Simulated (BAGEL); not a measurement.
# GeH2F2 (difluorogermane): PBE0/cc-pVDZ (density fitting with qzvpp-jkfit)

What is the energy change on altering one bond length of GeH2F2 (difluorogermane) at PBE0/cc-pVDZ (density fitting with qzvpp-jkfit)? 

The calculation is run with BAGEL 1.2.2.

3 further runs of the same task are left out: 2 that didn't finish, 1 set aside as unsound or not needed. Runs told in other sessions of the task aren't counted.

## Step 1: Starting point

GeH2F2 has 5 atoms, charge 0, and is taken as a singlet. As SMILES, `[F][GeH2][F]`. The shape is that of a PBE0-D4/def2-TZVP optimisation.

Bond lengths: F1–Ge2 1.724 Å, Ge2–F3 1.724 Å, Ge2–H4 1.527 Å, Ge2–H5 1.527 Å. Angles: F1–Ge2–F3 105.0°, F1–Ge2–H4 107.9°, F1–Ge2–H5 107.9°, F3–Ge2–H4 107.9°, F3–Ge2–H5 107.9°, H4–Ge2–H5 119.3°.

## Step 2: The energy at PBE0/cc-pVDZ (density fitting with qzvpp-jkfit)

File calc.json:

```json
{ "bagel": [

{
  "title": "molecule",
  "basis": "cc-pvdz.json",
  "df_basis": "qzvpp-jkfit",
  "angstrom": true,
  "geometry": [
    { "atom": "F", "xyz": [   -0.572600,    0.228500,    1.525800 ] },
    { "atom": "Ge", "xyz": [    0.103000,   -0.071300,   -0.032200 ] },
    { "atom": "F", "xyz": [   -0.974500,    0.694200,   -1.139700 ] },
    { "atom": "H", "xyz": [    0.047300,   -1.576200,   -0.286700 ] },
    { "atom": "H", "xyz": [    1.446600,    0.651000,   -0.108600 ] }
  ]
},
{
  "title": "ks",
  "xc_func": "pbe0"
},
{
  "title": "print",
  "file": "orbitals.molden",
  "orbitals": true
}

]}
```

The basis set cc-pVDZ is read from a file made from the Basis Set Exchange's data (not shown).

Command:

```bash
$ BAGEL_NUM_THREADS=1 BAGEL calc.json > calc.out
```

Standard output:

```text
* using 1 threads per process

  ===============================================================
  ===============================================================

  *** Geometry ***

  { "atom" : "F", "xyz" : [     -1.082057,      0.431802,      2.883344 ] },
  { "atom" : "Ge", "xyz" : [      0.194642,     -0.134737,     -0.060849 ] },
  { "atom" : "F", "xyz" : [     -1.841538,      1.311848,     -2.153721 ] },
  { "atom" : "H", "xyz" : [      0.089384,     -2.978586,     -0.541784 ] },
  { "atom" : "H", "xyz" : [      2.733678,      1.230212,     -0.205224 ] },

  Number of auxiliary basis functions:      456

  Since a DF basis is specified, we compute 2- and 3-index integrals:
    o Being stored without compression. Storage requirement is 0.015 GB

  Number of basis functions:       65
  Number of electrons      :       52

    * METHOD: MOLECULE                             0.15

  *** Kohn-Sham DFT ***

    * Removing 7184 points whose weight is below 1.00e-10
    * Grid points: 67346

  === Nuclear Repulsion ===
   222.0412925925

       - DIIS with orbital gradients will be used.

  === KS iteration (pbe0 / cc-pvdz.json) ===
      0      -2259.08030986          0.15106193           0.14
      1      -2207.49135185          0.21730234           0.14
      2      -2252.24541177          0.17850501           0.15
      3      -2270.73879775          0.08439985           0.14
      4      -2275.94968957          0.06064677           0.14
      5      -2277.46044302          0.00425962           0.14
      6      -2277.46628598          0.00223757           0.14
      7      -2277.46870549          0.00032078           0.14
      8      -2277.46876037          0.00007962           0.14
      9      -2277.46876345          0.00001425           0.14
     10      -2277.46876356          0.00000474           0.14
     11      -2277.46876357          0.00000143           0.14
     12      -2277.46876357          0.00000014           0.14
     13      -2277.46876357          0.00000002           0.14
     14      -2277.46876357          0.00000001           0.14
    * SCF iteration converged.

    * Permanent dipole moment:
           (   -0.844780,     0.513327,     0.217132) a.u.

    * METHOD: KS                                   2.30

    * METHOD: PRINT                                0.01

  ===============================================================
```

It took 2.6 s on 1 thread of Arm Neoverse V2, shared host; peak memory 0.26 GiB.

## Step 3: The distorted shape at the same level

File input.json:

```json
{ "bagel": [

{
  "title": "molecule",
  "basis": "cc-pvdz.json",
  "df_basis": "qzvpp-jkfit",
  "angstrom": "true",
  "geometry": [
    { "atom": "F", "xyz": [   -0.564244,    0.454258,    1.563979 ] },
    { "atom": "Ge", "xyz": [    0.111356,    0.154458,    0.005979 ] },
    { "atom": "F", "xyz": [   -0.966144,    0.919958,   -1.101521 ] },
    { "atom": "H", "xyz": [    0.047300,   -1.576200,   -0.286700 ] },
    { "atom": "H", "xyz": [    1.454956,    0.876758,   -0.070421 ] }
  ]
},
{
  "title": "ks",
  "xc_func": "pbe0"
},
{
  "title": "print",
  "file": "orbitals.molden",
  "orbitals": "true"
}

]}
```

The basis set cc-pVDZ is read from a file made from the Basis Set Exchange's data (not shown).

Command:

```bash
$ BAGEL_NUM_THREADS=1 BAGEL input.json > input.out
```

Standard output:

```text
* using 1 threads per process

  ===============================================================
  ===============================================================

  *** Geometry ***

  { "atom" : "F", "xyz" : [     -1.066267,      0.858423,      2.955492 ] },
  { "atom" : "Ge", "xyz" : [      0.210432,      0.291883,      0.011299 ] },
  { "atom" : "F", "xyz" : [     -1.825748,      1.738469,     -2.081573 ] },
  { "atom" : "H", "xyz" : [      0.089384,     -2.978586,     -0.541784 ] },
  { "atom" : "H", "xyz" : [      2.749468,      1.656832,     -0.133076 ] },

  Number of auxiliary basis functions:      456

  Since a DF basis is specified, we compute 2- and 3-index integrals:
    o Being stored without compression. Storage requirement is 0.015 GB

  Number of basis functions:       65
  Number of electrons      :       52

    * METHOD: MOLECULE                             0.15

  *** Kohn-Sham DFT ***

    * Removing 7002 points whose weight is below 1.00e-10
    * Grid points: 67528

  === Nuclear Repulsion ===
   220.3458000653

       - DIIS with orbital gradients will be used.

  === KS iteration (pbe0 / cc-pvdz.json) ===
      0      -2259.17349866          0.15083315           0.14
      1      -2206.28085956          0.21212276           0.14
      2      -2252.77962498          0.17920954           0.14
      3      -2270.81506150          0.07867990           0.14
      4      -2274.50756713          0.08513223           0.13
      5      -2277.39438713          0.01104340           0.13
      6      -2277.44546448          0.00431753           0.13
      7      -2277.45646544          0.00031343           0.13
      8      -2277.45653241          0.00006050           0.14
      9      -2277.45653533          0.00001874           0.14
     10      -2277.45653551          0.00000958           0.14
     11      -2277.45653555          0.00000381           0.14
     12      -2277.45653556          0.00000084           0.14
     13      -2277.45653556          0.00000025           0.14
     14      -2277.45653556          0.00000005           0.13
     15      -2277.45653556          0.00000001           0.14
     16      -2277.45653556          0.00000000           0.14
    * SCF iteration converged.

    * Permanent dipole moment:
           (   -0.849488,     0.392447,     0.196726) a.u.

    * METHOD: KS                                   2.49

    * METHOD: PRINT                                0.01

  ===============================================================
```

It took 2.8 s on 1 thread of Arm Neoverse V2, shared host; peak memory 0.26 GiB.

## Step 4: What came out

Level: PBE0/cc-pVDZ (density fitting with qzvpp-jkfit).

```
                                                          quantity           value
                                         first shape: total energy  -2277.46876 Eh
                                        first shape: dipole moment          2.57 D
                                          first shape: HOMO energy        -9.85 eV
                                          first shape: LUMO energy         0.33 eV
                                        first shape: HOMO–LUMO gap        10.18 eV
                                     distorted shape: total energy  -2277.45654 Eh
                                    distorted shape: dipole moment          2.43 D
                                      distorted shape: HOMO energy        -9.58 eV
                                      distorted shape: LUMO energy        -0.31 eV
                                    distorted shape: HOMO–LUMO gap         9.27 eV
energy change with the Ge2–H4 bond stretched from 1.527 to 1.756 Å        0.333 eV
```

In words: With the Ge2–H4 bond stretched from 1.527 to 1.756 Å the energy rises by 0.33 eV (32.1 kJ/mol). The first shape isn't relaxed at this level, so the change isn't measured from a minimum.
